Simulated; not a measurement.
# FH₈NSi₂ (built from SMILES N[SiH2]F.[SiH4]): search for a transition state

Wanted: the transition state of a four-centre ligand exchange (form Si1–Si7, F2–H6 and break Si1–F2, H6–Si7). The guess is relaxed with those distances held, a saddle search follows, and vibrations and two downhill relaxations check it.

The runs use an electronic-structure code, Gaussian basis; PBE0-D4, def2-SVP first, then def2-TZVP.

152 further runs of the same task are left out: 152 set aside as unsound or not needed.

## (1) Starting geometry

The guess: 12 atoms, charge 0, spin multiplicity 1.

Atoms are counted from 1 here; the program's logs count them from 0.

Bond lengths: Si1–H3 1.454 Å, Si1–H4 1.467 Å, Si1–N5 1.710 Å, N5–H8 1.008 Å, N5–H9 1.006 Å, H6–Si7 1.717 Å, Si7–H10 1.463 Å, Si7–H11 1.469 Å, Si7–H12 1.465 Å. Angles: H3–Si1–H4 110.6°, H3–Si1–N5 122.4°, H4–Si1–N5 103.9°, Si1–N5–H8 117.8°, Si1–N5–H9 119.7°, H8–N5–H9 110.6°, H6–Si7–H10 125.3°, H6–Si7–H11 89.6°, H6–Si7–H12 120.4°, H10–Si7–H11 104.5°, H10–Si7–H12 106.6°, H11–Si7–H12 105.0°.

As a file:

```
Si   -0.9552    0.1817    0.3640
F    -0.0981   -2.0627   -0.4324
H    -2.0814   -0.4537   -0.3019
H    -1.2649    1.5797    0.6824
N    -0.2827   -0.4304    1.8119
H     0.3429   -0.8608   -0.7352
Si    0.9898    0.6442   -1.2483
H    -0.0052   -1.3997    1.8284
H    -0.6753   -0.1594    2.6980
H     1.7623    1.5625   -0.4109
H     2.0007   -0.0723   -2.0373
H     0.2672    1.4709   -2.2186
```

Distances that are to change: Si1–Si7 2.57 Å, F2–H6 1.32 Å, Si1–F2 2.53 Å, H6–Si7 1.72 Å.

## (2) Relaxing the guess with the reacting distances held

hold/in.yaml

```yaml
crystal:
  periodic: [false, false, false]
  atoms:
    - {symbol: Si, position_ang: [-0.955200, 0.181700, 0.364000]}
    - {symbol: F, position_ang: [-0.098100, -2.062700, -0.432400]}
    - {symbol: H, position_ang: [-2.081400, -0.453700, -0.301900]}
    - {symbol: H, position_ang: [-1.264900, 1.579700, 0.682400]}
    - {symbol: N, position_ang: [-0.282700, -0.430400, 1.811900]}
    - {symbol: H, position_ang: [0.342900, -0.860800, -0.735200]}
    - {symbol: Si, position_ang: [0.989800, 0.644200, -1.248300]}
    - {symbol: H, position_ang: [-0.005200, -1.399700, 1.828400]}
    - {symbol: H, position_ang: [-0.675300, -0.159400, 2.698000]}
    - {symbol: H, position_ang: [1.762300, 1.562500, -0.410900]}
    - {symbol: H, position_ang: [2.000700, -0.072300, -2.037300]}
    - {symbol: H, position_ang: [0.267200, 1.470900, -2.218600]}
basis:
  gaussian: {orbitals: def2-SVP}
hamiltonian: {xc: pbe0, dispersion: d4}
relax: {f_tol: 0.04, max_steps: 150, escape_saddle: false, constraints: [{distance: [0, 6]}, {distance: [1, 5]}, {distance: [0, 1]}, {distance: [5, 6]}]}
```

Command:

```bash
> dft run in.yaml --threads 4 --pin off --events-out ev --progress --plain --max-ram 9574MiB
```

Further steps of the session: Force constants to start from; Saddle search in the small basis; Saddle search in triple zeta; Vibrations at the point found; Relaxing after a step of 0.30 Å one way along the mode; Relaxing after a step of 0.30 Å the other way along the mode.

What does the calculation give? Wanted: imaginary mode; barrier from the start side; barrier from the end side; energy of the step; pairs that change; zero-point energy at the saddle.

The runs gave:

| quantity | value |
| --- | --- |
| imaginary mode | 1055i cm⁻¹ |
| barrier from the start side | 62.3 kcal/mol |
| barrier from the end side | 28.9 kcal/mol |
| energy of the step | +33.4 kcal/mol |
| pairs that change | Si1–Si7 formed, F2–H6 formed, Si1–F2 broken, H6–Si7 broken |
| zero-point energy at the saddle | 2.087 eV |

What this shows: One imaginary mode, 1055i cm⁻¹, makes this a first-order saddle. It joins the planned start and end. At PBE0-D4/def2-TZVP the electronic barrier is 62.3 kcal/mol, about 105 kT at 298 K, and the step runs 33.4 kcal/mol uphill. The barrier is thin enough for tunnelling; the leading (Wigner) term alone is a factor of 2.1 at 298 K. A step off the saddle overshot and began above it in energy, so the link to its end is likely but not proven. Lower complexes than these ends may exist.

Run times: 160 of the runs behind this (inputs of 2 to 12 atoms) needed 0.1 s to 3 min of wall time each (median 2.1 s), on 4 threads of Arm Neoverse V1. For example: PBE0-D4/def2-SVP (5 runs, 12 atoms), 0.9 to 66 s each; PBE0-D4/def2-TZVP relaxation (4 runs, 2 to 10 atoms), 0.4 to 15 s each; PBE0-D4/def2-TZVP vibrational analysis (7 runs, 2 to 12 atoms), 0.85 s to 2.3 min each; PBE0-D4/def2-TZVP (2 runs, 12 atoms), 75 s to 3 min each. This isn't a like-for-like benchmark. The hosts were shared with other jobs. The program was a development build.
